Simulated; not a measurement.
# FeRe3: a trial structure relaxed, part 2 of 3

Aim: relax FeRe3 from this start, BiF3 (D0_3) type (Fm-3m, No. 225), and see where it ends.

DFT PBE, scalar-relativistic, plane waves, PAW.

### Step 4. Full relaxation

The input, input.yaml:

```yaml
crystal:
  lattice:
    - [0.0, 3.0571964508, 3.0571964508]
    - [3.0571964508, 0.0, 3.0571964508]
    - [3.0571964508, 3.0571964508, 0.0]
  atoms:
    - { symbol: Fe, position: [0.0, 0.0, 0.0], spin: 2.6 }
    - { symbol: Re, position: [0.5, 0.5, 0.5] }
    - { symbol: Re, position: [0.25, 0.25, 0.25], spin: 0.23 }
    - { symbol: Re, position: [0.75, 0.75, 0.75], spin: 0.23 }
basis:
  ecutwfc: 420
kpoints:
  mp_grid: { grid: [14, 14, 14] }
hamiltonian:
  xc: pbe
scf:
  occupations: { method: gaussian, width: 0.1 }
output:
  forces: true
  stress: true
  eigenvalues: true
  populations: true
magnetization:
  spin_polarized: true
relax:
  adjacent_minimum: "off"
  f_tol: 0.01
  max_steps: 80
  cell: { stress_tol: 0.05 }
```

The run is started by

```sh
dft run input.yaml --threads 1 --pin off --max-ram 2560MiB --backend cpu --events-out ev --progress --plain --runs-dir out
```

The log of the run:

```text
Warning: RAYON_NUM_THREADS=1 ignored (pool sized by the plan → 1); use --threads N
[... 9 set-up lines as earlier in the session ...]
Crystal: 4 atoms, lattice volume = 57.148 Å³
Basis set: ecut = 420 eV, 1139 PW (Γ), exchange–correlation on 60×60×60 points (8 copies of the dense FFT grid, shifted against one another)
Bands: 39, of which v1, the nominal top of the filled ones, is band 31 counted from 1 (30 counted from 0)
[... 2 set-up lines as earlier in the session ...]
Magnetic group: BNS 225.116 (UNI 1618), of the structure as read, at distance tolerance 3.9e-5 Å
k-points: 104 of 2744
[... 6 set-up lines as earlier in the session ...]
Starting moments: Σ|m| = 3.06 μB on 3 of 4 sites
[... 2 set-up lines as earlier in the session ...]
SCF iter   1: F=—  HF=-37084.399298 eV  |F-HF|=—  |Δ(HF+E_count)|=         —  Δρ=4.41e-2 (↑3.60e-2 ↓4.41e-2)  dr2=2.42e0  dr2_m=1.04e-1  M=2.717 μB ∫|m|=2.911 μB  β_m=0.30  ethr=3.10e-3  ⟨swp⟩=5.3  Hψ=25840  notcnv=0
Mixer restart at iter 1: flushing history
preconditioner: auto → Kerker (q_TF=auto, 2.758 Å⁻¹)  [metal: Δε(μ)=0.010 eV  Ē_g=5.965 eV  σ=0.100 eV  W_gap=0.06  n_scr=14 (ndim 8)  ℏωp=26.5 eV  f_vac=0.000  D(μ)=3.05/eV (n_scr^D=26)]
spin=Collinear: Kerker preconditioning applied to the charge; magnetization (m = ρ↑ − ρ↓) channel mixes plain (no charge-response kernel on spin).
SCF iter   2: F=—  HF=-37083.799660 eV  |F-HF|=—  |Δ(HF+E_count)|=   6.00e-1  Δρ=2.87e-2 (↑2.62e-2 ↓2.87e-2)  dr2=1.20e0  dr2_m=6.69e-2  M=2.710 μB ∫|m|=2.925 μB  β_m=0.53  ethr=3.10e-3  ⟨swp⟩=2.0  Hψ=11138  notcnv=0  defer=326
SCF iter   3: F=—  HF=-37083.969345 eV  |F-HF|=—  |Δ(HF+E_count)|=   1.70e-1  Δρ=1.16e-2 (↑1.08e-2 ↓1.16e-2)  dr2=1.89e-1  dr2_m=8.36e-3  M=2.634 μB ∫|m|=2.903 μB  β_m=0.59  ethr=1.97e-3  ⟨swp⟩=2.1  Hψ=12313  notcnv=0  defer=343
SCF iter   4: F=—  HF=-37084.016064 eV  |F-HF|=—  |Δ(HF+E_count)|=         —  Δρ=1.09e-2 (↑3.56e-3 ↓1.09e-2)  dr2=7.95e-2  dr2_m=2.24e-2  M=2.552 μB ∫|m|=2.838 μB  β_m=0.59  ethr=3.10e-4  ⟨swp⟩=2.0  Hψ=13975  notcnv=0  defer=344
Mixer restart at iter 4: flushing history
SCF iter   5: F=—  HF=-37084.013288 eV  |F-HF|=—  |Δ(HF+E_count)|=   2.78e-3  Δρ=6.05e-3 (↑6.05e-3 ↓2.97e-3)  dr2=8.40e-3  dr2_m=7.64e-3  M=2.543 μB ∫|m|=2.831 μB  β_m=0.71  ethr=1.30e-4  ⟨swp⟩=2.0  Hψ=11340  notcnv=0  defer=344
SCF iter   6: F=—  HF=-37084.012461 eV  |F-HF|=—  |Δ(HF+E_count)|=   8.28e-4  Δρ=2.33e-3 (↑1.29e-3 ↓2.33e-3)  dr2=9.54e-3  dr2_m=1.93e-4  M=2.551 μB ∫|m|=2.837 μB  β_m=0.68  ethr=1.38e-5  ⟨swp⟩=2.0  Hψ=16094  notcnv=0  defer=340
SCF iter   7: F=—  HF=-37084.010711 eV  |F-HF|=—  |Δ(HF+E_count)|=   1.75e-3  Δρ=1.55e-3 (↑8.38e-4 ↓1.55e-3)  dr2=2.43e-3  dr2_m=8.32e-5  M=2.553 μB ∫|m|=2.841 μB  β_m=0.84  ethr=1.38e-5  ⟨swp⟩=2.0  Hψ=11259  notcnv=0  defer=340
SCF iter   8: F=—  HF=-37084.011709 eV  |F-HF|=—  |Δ(HF+E_count)|=   9.98e-4  Δρ=3.94e-4 (↑1.29e-4 ↓3.94e-4)  dr2=1.24e-4  dr2_m=1.18e-5  M=2.557 μB ∫|m|=2.846 μB  β_m=0.87  ethr=3.99e-6  ⟨swp⟩=1.9  Hψ=10670  notcnv=0  defer=340
SCF iter   9: F=—  HF=-37084.011741 eV  |F-HF|=—  |Δ(HF+E_count)|=   3.17e-5  Δρ=7.95e-5 (↑7.95e-5 ↓3.50e-5)  dr2=5.05e-6  dr2_m=5.57e-7  M=2.558 μB ∫|m|=2.847 μB  β_m=0.89  ethr=2.03e-7  ⟨swp⟩=2.0  Hψ=13891  notcnv=0  defer=340
SCF iter  10: F=—  HF=-37084.011741 eV  |F-HF|=—  |Δ(HF+E_count)|=   4.19e-7  Δρ=2.06e-5 (↑2.06e-5 ↓9.23e-6)  dr2=3.46e-7  dr2_m=5.41e-8  M=2.558 μB ∫|m|=2.847 μB  β_m=0.91  ethr=8.28e-9  ⟨swp⟩=2.1  Hψ=10770  notcnv=0  defer=340
SCF iter  11: F=—  HF=-37084.011741 eV  |F-HF|=—  |Δ(HF+E_count)|=   3.66e-8  Δρ=4.02e-6 (↑4.02e-6 ↓2.74e-6)  dr2=6.36e-9  dr2_m=4.12e-9  M=2.558 μB ∫|m|=2.848 μB  β_m=0.96  ethr=5.67e-10  ⟨swp⟩=1.2  Hψ=8276  notcnv=0  defer=340
SCF iter  12: F=-37084.011741 eV  HF=-37084.011741 eV  |F-HF|=1.48e-9  |Δ(HF+E_count)|=   4.60e-9  Δρ=1.03e-6 (↑6.22e-7 ↓1.03e-6)  dr2=1.76e-9  dr2_m=7.28e-11  M=2.558 μB ∫|m|=2.848 μB  ethr=1.04e-11  ⟨swp⟩=6.9  Hψ=24435  notcnv=0
SCF 1 converged in 12 iterations: F = -37084.011741 eV  dr2 = 1.76e-9
relax step   1: F+E_penalty+E_count = -37084.01174062 eV  Δ(F+E_penalty+E_count) = +0.000e0 eV  max|allowed force component| = 7.860e-19 eV/Å  Δτ_max = 0.0000 Å  P = -0.144 GPa  Ω = 57.148 Å³  (12 SCF iters, dr2 threshold 1.00e-7 eV, accepted)
Crystal: 4 atoms, lattice volume = 57.081 Å³
Initial density: handed on by an earlier stage of this run
Starting moments: Σ|m| = 3.06 μB on 3 of 4 sites; this step starts from the density that it was given
Initial wavefunctions: those handed on with the density
iter 1 solved again at ethr=4.16e-8 eV; its pass at ethr=3.10e-3 eV (dr2=2.54e-5 eV) is discarded
SCF iter   1: F=—  HF=-37084.011784 eV  |F-HF|=—  |Δ(HF+E_count)|=         —  Δρ=2.20e-4 (↑2.20e-4 ↓7.23e-5)  dr2=2.60e-5  dr2_m=8.55e-6  M=2.556 μB ∫|m|=2.845 μB  β_m=0.65  ethr=4.16e-8  ⟨swp⟩=2.0  Hψ=32821  notcnv=0
preconditioner: auto → Kerker (q_TF=auto, 2.154 Å⁻¹)  [metal: Δε(μ)=0.005 eV  Ē_g=5.673 eV  σ=0.100 eV  W_gap=0.03  n_scr=14 (ndim 8)  ℏωp=26.5 eV  f_vac=0.000  D(μ)=3.14/eV (n_scr^D=26)]
spin=Collinear: Kerker preconditioning applied to the charge; magnetization (m = ρ↑ − ρ↓) channel mixes plain (no charge-response kernel on spin).
SCF iter   2: F=—  HF=-37084.011772 eV  |F-HF|=—  |Δ(HF+E_count)|=   1.18e-5  Δρ=9.52e-5 (↑6.06e-5 ↓9.52e-5)  dr2=1.07e-5  dr2_m=2.98e-7  M=2.556 μB ∫|m|=2.845 μB  β_m=0.41  ethr=4.16e-8  ⟨swp⟩=2.0  Hψ=14477  notcnv=0
SCF iter   3: F=—  HF=-37084.011779 eV  |F-HF|=—  |Δ(HF+E_count)|=   6.63e-6  Δρ=5.97e-5 (↑4.59e-5 ↓5.97e-5)  dr2=1.02e-6  dr2_m=1.31e-6  M=2.556 μB ∫|m|=2.845 μB  β_m=0.70  ethr=1.75e-8  ⟨swp⟩=2.0  Hψ=13611  notcnv=0
SCF iter   4: F=—  HF=-37084.011786 eV  |F-HF|=—  |Δ(HF+E_count)|=   7.02e-6  Δρ=4.15e-5 (↑1.57e-5 ↓4.15e-5)  dr2=1.35e-6  dr2_m=3.34e-7  M=2.556 μB ∫|m|=2.844 μB  β_m=0.85  ethr=1.67e-9  ⟨swp⟩=2.0  Hψ=11057  notcnv=0
SCF iter   5: F=—  HF=-37084.011789 eV  |F-HF|=—  |Δ(HF+E_count)|=   3.15e-6  Δρ=1.14e-5 (↑1.14e-5 ↓8.80e-6)  dr2=5.57e-8  dr2_m=4.05e-8  M=2.555 μB ∫|m|=2.844 μB  β_m=0.93  ethr=1.67e-9  ⟨swp⟩=2.0  Hψ=14031  notcnv=0
SCF iter   6: F=—  HF=-37084.011789 eV  |F-HF|=—  |Δ(HF+E_count)|=   5.86e-8  Δρ=7.18e-6 (↑7.18e-6 ↓5.97e-6)  dr2=1.41e-7  dr2_m=3.92e-10  M=2.555 μB ∫|m|=2.844 μB  β_m=0.93  ethr=9.14e-11  ⟨swp⟩=2.2  Hψ=13179  notcnv=0
SCF iter   7: F=—  HF=-37084.011789 eV  |F-HF|=—  |Δ(HF+E_count)|=   8.76e-8  Δρ=9.12e-7 (↑9.12e-7 ↓7.66e-7)  dr2=2.32e-9  dr2_m=2.20e-11  M=2.555 μB ∫|m|=2.844 μB  β_m=0.96  ethr=9.14e-11  ⟨swp⟩=2.1  Hψ=11595  notcnv=0
SCF iter   8: F=-37084.011789 eV  HF=-37084.011789 eV  |F-HF|=7.63e-9  |Δ(HF+E_count)|=   3.57e-9  Δρ=2.47e-6 (↑8.41e-7 ↓2.47e-6)  dr2=8.06e-9  dr2_m=3.56e-10  M=2.555 μB ∫|m|=2.844 μB  ethr=3.81e-12  ⟨swp⟩=1.1  Hψ=22788  notcnv=0
SCF 2 converged in 8 iterations: F = -37084.011789 eV  dr2 = 8.06e-9
relax step   2: F+E_penalty+E_count = -37084.01178910 eV  Δ(F+E_penalty+E_count) = -4.848e-5 eV  max|allowed force component| = 4.445e-18 eV/Å  Δτ_max = 0.0000 Å  P = +0.220 GPa  Ω = 57.081 Å³  energy of the carried Pulay correction = +6.411e-5 eV  (8 SCF iters, dr2 threshold 5.20e-8 eV, rejected (line search))
Crystal: 4 atoms, lattice volume = 57.121 Å³
iter 1 solved again at ethr=1.52e-8 eV; its pass at ethr=3.10e-3 eV (dr2=9.28e-6 eV) is discarded
SCF iter   1: F=—  HF=-37084.011775 eV  |F-HF|=—  |Δ(HF+E_count)|=         —  Δρ=1.33e-4 (↑1.33e-4 ↓4.36e-5)  dr2=9.46e-6  dr2_m=3.13e-6  M=2.557 μB ∫|m|=2.846 μB  β_m=0.65  ethr=1.52e-8  ⟨swp⟩=2.0  Hψ=32818  notcnv=0
preconditioner: auto → Kerker (q_TF=auto, 2.154 Å⁻¹)  [metal: Δε(μ)=0.004 eV  Ē_g=5.667 eV  σ=0.100 eV  W_gap=0.02  n_scr=14 (ndim 8)  ℏωp=26.5 eV  f_vac=0.000  D(μ)=3.14/eV (n_scr^D=26)]
spin=Collinear: Kerker preconditioning applied to the charge; magnetization (m = ρ↑ − ρ↓) channel mixes plain (no charge-response kernel on spin).
SCF iter   2: F=—  HF=-37084.011772 eV  |F-HF|=—  |Δ(HF+E_count)|=   3.39e-6  Δρ=5.78e-5 (↑3.65e-5 ↓5.78e-5)  dr2=3.92e-6  dr2_m=1.11e-7  M=2.557 μB ∫|m|=2.846 μB  β_m=0.41  ethr=1.52e-8  ⟨swp⟩=2.0  Hψ=14476  notcnv=0
SCF iter   3: F=—  HF=-37084.011774 eV  |F-HF|=—  |Δ(HF+E_count)|=   2.43e-6  Δρ=3.63e-5 (↑2.78e-5 ↓3.63e-5)  dr2=3.73e-7  dr2_m=4.83e-7  M=2.557 μB ∫|m|=2.846 μB  β_m=0.70  ethr=6.42e-9  ⟨swp⟩=2.0  Hψ=13611  notcnv=0
SCF iter   4: F=—  HF=-37084.011777 eV  |F-HF|=—  |Δ(HF+E_count)|=   2.57e-6  Δρ=2.53e-5 (↑9.48e-6 ↓2.53e-5)  dr2=4.95e-7  dr2_m=1.24e-7  M=2.557 μB ∫|m|=2.846 μB  β_m=0.85  ethr=6.12e-10  ⟨swp⟩=2.0  Hψ=11058  notcnv=0
SCF iter   5: F=—  HF=-37084.011778 eV  |F-HF|=—  |Δ(HF+E_count)|=   1.15e-6  Δρ=6.95e-6 (↑6.95e-6 ↓5.33e-6)  dr2=2.05e-8  dr2_m=1.50e-8  M=2.557 μB ∫|m|=2.846 μB  β_m=0.93  ethr=6.12e-10  ⟨swp⟩=2.0  Hψ=14035  notcnv=0
SCF iter   6: F=—  HF=-37084.011778 eV  |F-HF|=—  |Δ(HF+E_count)|=   2.16e-8  Δρ=4.40e-6 (↑4.40e-6 ↓3.69e-6)  dr2=5.34e-8  dr2_m=1.37e-10  M=2.557 μB ∫|m|=2.846 μB  β_m=0.93  ethr=3.36e-11  ⟨swp⟩=2.2  Hψ=13625  notcnv=0
SCF iter   7: F=—  HF=-37084.011778 eV  |F-HF|=—  |Δ(HF+E_count)|=   3.31e-8  Δρ=5.56e-7 (↑5.56e-7 ↓4.70e-7)  dr2=8.62e-10  dr2_m=7.56e-12  M=2.557 μB ∫|m|=2.846 μB  β_m=0.96  ethr=3.36e-11  ⟨swp⟩=2.1  Hψ=11842  notcnv=0
SCF iter   8: F=—  HF=-37084.011778 eV  |F-HF|=—  |Δ(HF+E_count)|=   1.05e-9  Δρ=1.79e-7 (↑9.15e-8 ↓1.79e-7)  dr2=4.64e-11  dr2_m=5.92e-12  M=2.557 μB ∫|m|=2.846 μB  β_m=0.98  ethr=1.41e-12  ⟨swp⟩=2.0  Hψ=13953  notcnv=0
SCF iter   9: F=—  HF=-37084.011778 eV  |F-HF|=—  |Δ(HF+E_count)|=  8.00e-11  Δρ=7.81e-8 (↑4.12e-8 ↓7.81e-8)  dr2=8.86e-12  dr2_m=2.46e-13  M=2.557 μB ∫|m|=2.846 μB  β_m=0.99  ethr=1.00e-12  ⟨swp⟩=1.4  Hψ=8285  notcnv=0
SCF iter  10: F=—  HF=-37084.011778 eV  |F-HF|=—  |Δ(HF+E_count)|=  7.28e-12  Δρ=5.57e-8 (↑2.30e-8 ↓5.57e-8)  dr2=4.00e-12  dr2_m=1.56e-13  M=2.557 μB ∫|m|=2.846 μB  β_m=1.00  ethr=1.00e-12  ⟨swp⟩=1.0  Hψ=8112  notcnv=0
SCF iter  11: F=-37084.011778 eV  HF=-37084.011778 eV  |F-HF|=0.00e0  |Δ(HF+E_count)|=    0.00e0  Δρ=1.90e-8 (↑1.90e-8 ↓8.00e-9)  dr2=2.85e-13  dr2_m=1.99e-14  M=2.557 μB ∫|m|=2.846 μB  ethr=1.00e-12  ⟨swp⟩=2.6  Hψ=23989  notcnv=0
SCF 3 converged in 11 iterations: F = -37084.011778 eV  dr2 = 2.85e-13
relax step   3: F+E_penalty+E_count = -37084.01177796 eV  Δ(F+E_penalty+E_count) = -3.735e-5 eV  max|allowed force component| = 8.095e-18 eV/Å  Δτ_max = 0.0000 Å  P = -0.000 GPa  Ω = 57.121 Å³  energy of the carried Pulay correction = +2.543e-5 eV  (11 SCF iters, accepted)
Initial wavefunctions: pseudopotential atomic-orbital guess (no wavefunctions were taken with the density)
iter 1 solved again at ethr=3.11e-8 eV; its pass at ethr=3.10e-3 eV (dr2=1.90e-5 eV) is discarded
SCF iter   1: F=—  HF=-37084.011720 eV  |F-HF|=—  |Δ(HF+E_count)|=         —  Δρ=2.16e-6 (↑2.16e-6 ↓2.12e-6)  dr2=1.79e-9  dr2_m=4.32e-11  M=2.557 μB ∫|m|=2.846 μB  β_m=0.65  ethr=3.11e-8  ⟨swp⟩=3.5  Hψ=48495  notcnv=0
eigensolver tolerance schedule: the retry pair's looser diagonalisation over-reported the residual by 10615.48 of it (diagonalisation noise at 0.12 of the residual, at the tolerance the schedule requests for it); recorded, not acted on — ethr = c·dr2/N_el stays at c = 1.0e-1
preconditioner: auto → Kerker (q_TF=auto, 2.154 Å⁻¹)  [metal: Δε(μ)=0.004 eV  Ē_g=5.668 eV  σ=0.100 eV  W_gap=0.02  n_scr=14 (ndim 8)  ℏωp=26.5 eV  f_vac=0.000  D(μ)=3.14/eV (n_scr^D=26)]
spin=Collinear: Kerker preconditioning applied to the charge; magnetization (m = ρ↑ − ρ↓) channel mixes plain (no charge-response kernel on spin).
SCF iter   2: F=—  HF=-37084.011721 eV  |F-HF|=—  |Δ(HF+E_count)|=   1.35e-6  Δρ=1.13e-6 (↑1.13e-6 ↓7.77e-7)  dr2=9.51e-10  dr2_m=6.91e-11  M=2.557 μB ∫|m|=2.846 μB  β_m=0.47  ethr=2.93e-12  ⟨swp⟩=3.0  Hψ=18400  notcnv=0
SCF iter   3: F=—  HF=-37084.011721 eV  |F-HF|=—  |Δ(HF+E_count)|=  5.09e-11  Δρ=5.48e-7 (↑5.39e-7 ↓5.48e-7)  dr2=1.23e-10  dr2_m=5.33e-12  M=2.557 μB ∫|m|=2.846 μB  β_m=0.59  ethr=1.56e-12  ⟨swp⟩=2.0  Hψ=11826  notcnv=0
SCF iter   4: F=—  HF=-37084.011721 eV  |F-HF|=—  |Δ(HF+E_count)|=  2.18e-11  Δρ=1.19e-7 (↑1.19e-7 ↓1.03e-7)  dr2=5.83e-12  dr2_m=2.49e-12  M=2.557 μB ∫|m|=2.846 μB  β_m=0.59  ethr=1.00e-12  ⟨swp⟩=1.3  Hψ=8842  notcnv=0
SCF iter   5: F=—  HF=-37084.011721 eV  |F-HF|=—  |Δ(HF+E_count)|=  1.46e-11  Δρ=5.69e-8 (↑2.74e-8 ↓5.69e-8)  dr2=1.90e-12  dr2_m=3.71e-13  M=2.557 μB ∫|m|=2.846 μB  β_m=0.80  ethr=1.00e-12  ⟨swp⟩=1.0  Hψ=8112  notcnv=0
SCF iter   6: F=-37084.011721 eV  HF=-37084.011721 eV  |F-HF|=1.46e-11  |Δ(HF+E_count)|=  7.28e-12  Δρ=8.17e-8 (↑2.65e-8 ↓8.17e-8)  dr2=8.97e-12  dr2_m=5.37e-13  M=2.557 μB ∫|m|=2.846 μB  ethr=1.00e-12  ⟨swp⟩=2.0  Hψ=19753  notcnv=0
SCF 4 converged in 6 iterations: F = -37084.011721 eV  dr2 = 8.97e-12
relax step   4: F+E_penalty+E_count = -37084.01172143 eV  Δ(F+E_penalty+E_count) = +5.653e-5 eV  max|allowed force component| = 7.951e-18 eV/Å  Δτ_max = 0.0000 Å  P = +0.001 GPa  Ω = 57.121 Å³  stress off target by 7.05e-4 GPa  SCF on the basis re-selected at this cell (its energy is not comparable with the rows above)  (6 SCF iters)
basis re-selected at this cell: Δ(F+E_penalty+E_count) = +5.653e-5 eV, ΔP = +0.001 GPa vs the last step (what re-selecting the basis moved, of the pressure what is left beyond the Pulay correction that the steps carried, after the strain that the cell walked since its last selection, with what the two solves' SCF thresholds leave and, on support functions, any second-order correction that the steps lacked; it is no measure of the basis error at this ecutwfc). This SCF's stress stands 7.05e-4 GPa from its target on what of the cell is left free (relax.cell.stress_tol is 5.00e-2 GPa) and its largest allowed force component is 7.95e-18 eV/Å (relax.f_tol is 1.00e-2 eV/Å): within both
SCF converged after 6 iterations
Magnetization: 2.5569 μB (31.7784 up, 29.2216 down)
Absolute magnetization: 2.8491 μB (∫|ρ↑−ρ↓|, with the PAW one-centre terms)
Spin contamination: 0.2129 ħ² per cell (⟨S²⟩ above its minimum at these occupations)
Per-site moments (μB) at R_I (Å): [(2.286058133942385, 1.0919705324937665), (-0.061465466807370715, 1.0919705324937665), (0.16214773609355454, 1.0919705324937665), (0.16214773609355457, 1.0919705324937665)]
Free energy (F): -37084.011721 eV
Harris-Foulkes:  -37084.011721 eV  (|F-HF|=1.46e-11)
Internal energy: -37083.996013 eV  (E = F + TS)
E sigma→0 (E₀):  -37084.003867 eV
Entropy (-TS):   -0.015708 eV (-3.927 meV/atom)
Fermi energy:    22.805173 eV
--- Per-component energies (eV) ---
  E_band       = -450.727322
  E_kinetic    = 1969.503890
  E_local      = -4544.738498  (includes V_loc(G=0)·N_el)
  E_nonlocal   = 364.722215
  E_hartree    = 1775.629719
  E_xc         = -1328.639388
  E_vxc        = -1062.413998  (∫ρ·V_xc dr)
  E_paw        = -27343.239332  (= ΣΔE_a)
  E_vpaw       = -729.060831  (= ΣTr[D̂ρ^β])
  E_aug_tail   = 0.000588  (compensation charges beyond the density's cutoff)
  E_ewald      = -7977.235206
  E_smearing   = -0.015708  (= −TS)
  E_closure    = 0.000000  (closes the sum)
  Σ components = -37084.011721   (vs F -37084.011721, Δ=0.00e0)
--- Forces (eV/Å), atoms counted from 1 ---
  atom   1  Fe    -0.00000000     0.00000000    -0.00000000
  atom   2  Re     0.00000000    -0.00000000     0.00000000
  atom   3  Re     0.00000000     0.00000000    -0.00000000
  atom   4  Re    -0.00000000    -0.00000000     0.00000000
  max |Σ_I F_I| component: 5.78e-19 eV/Å
--- Stress (GPa, compression-positive) ---
        0.000705       0.000000       0.000000
        0.000000       0.000705       0.000000
        0.000000       0.000000       0.000705
  P = ⅓ Tr σ = 0.0007 GPa (0.007 kbar)
--- Band table (eV; the first three rows and the last of 208) ---
  k-point 0 ↑: bands = ["-65.7760", "-57.8728", "-57.5252", "-57.5220", "-31.8305", "-31.8305", "-31.8305", "-19.9284", "-19.9284", "-19.9284", "-19.5479", "-19.5479", "-19.5479", "-19.1589", "-19.1589", "-19.1589", "12.6921", "16.4199", "16.4199", "18.6204", "18.6204", "18.6204", "19.1188", "19.1188", "19.1188", "20.1698", "20.1698", "20.1698", "21.2693", "21.2693", "24.2611", "24.2611", "24.9781", "24.9781", "25.0931", "25.0931", "25.0931", "28.9648", "30.2088"]
  k-point 1 ↑: bands = ["-65.7760", "-57.8720", "-57.5258", "-57.5223", "-31.8305", "-31.8305", "-31.8305", "-19.9345", "-19.9339", "-19.9339", "-19.5420", "-19.5420", "-19.5314", "-19.1696", "-19.1590", "-19.1590", "12.7818", "16.4723", "16.4723", "18.4134", "18.5814", "18.5814", "19.1640", "19.1640", "19.2086", "20.1437", "20.1437", "20.2459", "21.2785", "21.2785", "24.2278", "24.2278", "24.7272", "24.7468", "24.7468", "25.2093", "25.2093", "29.1218", "30.1590"]
  k-point 2 ↑: bands = ["-65.7760", "-57.8696", "-57.5273", "-57.5234", "-31.8305", "-31.8305", "-31.8304", "-19.9486", "-19.9486", "-19.9472", "-19.5265", "-19.5265", "-19.4901", "-19.2000", "-19.1595", "-19.1595", "13.0454", "16.6265", "16.6265", "18.0781", "18.5094", "18.5094", "19.2022", "19.2471", "19.2471", "20.0615", "20.0615", "20.4677", "21.3149", "21.3149", "23.8546", "24.1072", "24.1072", "24.4212", "24.4212", "25.2421", "25.2421", "29.5179", "29.7547"]
  k-point 103 ↓: bands = ["-63.1456", "-57.8866", "-57.4443", "-57.4422", "-29.2643", "-29.2634", "-29.2628", "-20.1148", "-19.9957", "-19.9266", "-19.4550", "-19.2117", "-19.2061", "-19.1637", "-19.1394", "-19.1164", "16.5978", "16.6783", "16.7147", "17.1637", "19.0298", "19.4295", "19.6220", "19.8114", "20.0215", "20.4437", "20.5541", "21.4289", "22.5540", "22.7756", "22.9791", "23.2275", "24.5557", "24.5606", "24.7324", "24.9127", "25.2444", "25.7745", "25.7884"]
--- Relaxed structure (3 steps of the walk, 2 accepted, 1 SCFs on fresh bases) ---
  F+E_penalty+E_count = -37084.01172143 eV   max|allowed force component| = 7.951e-18 eV/Å   (the final SCF, on the basis selected at the relaxed cell)
  cell:  # Å, volume = 57.1214 Å³
    - [-7.643058049343385e-35, 3.056724755793528, 3.056724755793528]
    - [3.056724755793528, -1.5923037602798722e-35, 3.056724755793528]
    - [3.056724755793528, 3.056724755793528, 6.050754289063513e-35]
  atoms:
    - { symbol: Fe, position: [4.646050818461186e-38, 2.146795895426894e-38, -1.3938152455383558e-37] }
    - { symbol: Re, position: [0.49999999999999994, 0.49999999999999994, 0.49999999999999994] }
    - { symbol: Re, position: [0.24999999999999997, 0.24999999999999997, 0.24999999999999997] }
    - { symbol: Re, position: [0.75, 0.75, 0.75] }
--- Löwdin populations: 4 sites ---
  site symbol       q [e]    m [muB]
     0     Fe     15.6380     2.2788
     1     Re     14.7948    -0.0908
     2     Re     14.8966     0.2095
     3     Re     14.8966     0.2095
  spilling = 0.012689 (of n_electrons = 61.000000)
```

It took 1.9 min on 1 thread of Arm Neoverse V2, shared host; peak memory 0.61 GiB.

The steps of the relaxation:

```csv
step,energy from step 1 (eV/cell),largest force component (eV/Å),pressure (GPa),volume (Å³)
1,0.0000,0.0000,-0.14,57.15
2,0.0000,0.0000,0.22,57.08
3,0.0000,0.0000,0.00,57.12
4,0.0000,0.0000,0.00,57.12
```

Step 1 is the start. Step 4 repeats the geometry before it on a plane-wave basis chosen anew for that cell, so its energy need not be comparable with the rows above. Step 2 was tried and not accepted.

Lengths and angles in the start's conventional setting:

|  | before | after | change |
| --- | --- | --- | --- |
| a (Å) | 6.114 | 6.113 | 0.0 % |
| b (Å) | 6.114 | 6.113 | 0.0 % |
| c (Å) | 6.114 | 6.113 | 0.0 % |
| volume (Å³/atom) | 14.29 | 14.28 | 0.0 % |
| shortest distance (Å) | 2.648 | 2.647 | 0.0 % |
| space group (0.01 Å) | Fm-3m | Fm-3m | same |

Forces and stress were held to the start's 48 operations: a distortion of lower symmetry was not tested.

By site:

```
atom  moment in the atom's sphere (μB)  Löwdin electrons
 Fe1                              2.29             15.64
 Re2                             -0.06             14.79
 Re3                              0.16             14.90
 Re4                              0.16             14.90
```

The Löwdin counts miss 0.77 of the 61 electrons, which the atomic orbitals do not span, so they are no charges.

(Part 2 of 3 ends here.)
